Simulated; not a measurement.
Predict the output of the script below (the DFT code, driven from Python).

The script, `beo_deck.py`:
```python
# -*- coding: utf-8 -*-
"""Run BeO from an input written out key by key."""

import dft

DECK = """
crystal:
  periodic: [false, false, false]
  atoms:
    - { symbol: Be, position_ang: [0.0, 0.0, 0.0] }
    - { symbol: O, position_ang: [0.0, 0.0, 1.56] }
basis:
  gaussian: { orbitals: cc-pVDZ }
hamiltonian:
  xc: hf
"""


def main():
    session = dft.Session.from_yaml(DECK)
    summary = session.plan(threads=1).execute().report

    for key in ("converged", "free_energy_ev", "reference_energy_ev", "n_frozen", "n_occupied", "n_virtual"):
        print(f"{key:22s} {summary[key]}")
    symbols = ["Be", "O"]


if __name__ == "__main__":
    main()
```

```console
$ python beo_deck.py
converged              True
free_energy_ev         -2431.779684327902
reference_energy_ev    -2431.779684327902
n_frozen               0
n_occupied             [6, 6]
n_virtual              [22, 22]
```

Notes:
- Total energies depend on the basis set; only differences at equal settings carry meaning.
- The geometry is a force-field or estimated start, not a minimum of this method, and the basis set is short of its limit.
- The spin state was assumed, and another may lie lower.
- Finished in 0.2 s on 1 thread of Arm Neoverse V1, with other jobs on the host, peak memory 0.11 GiB.
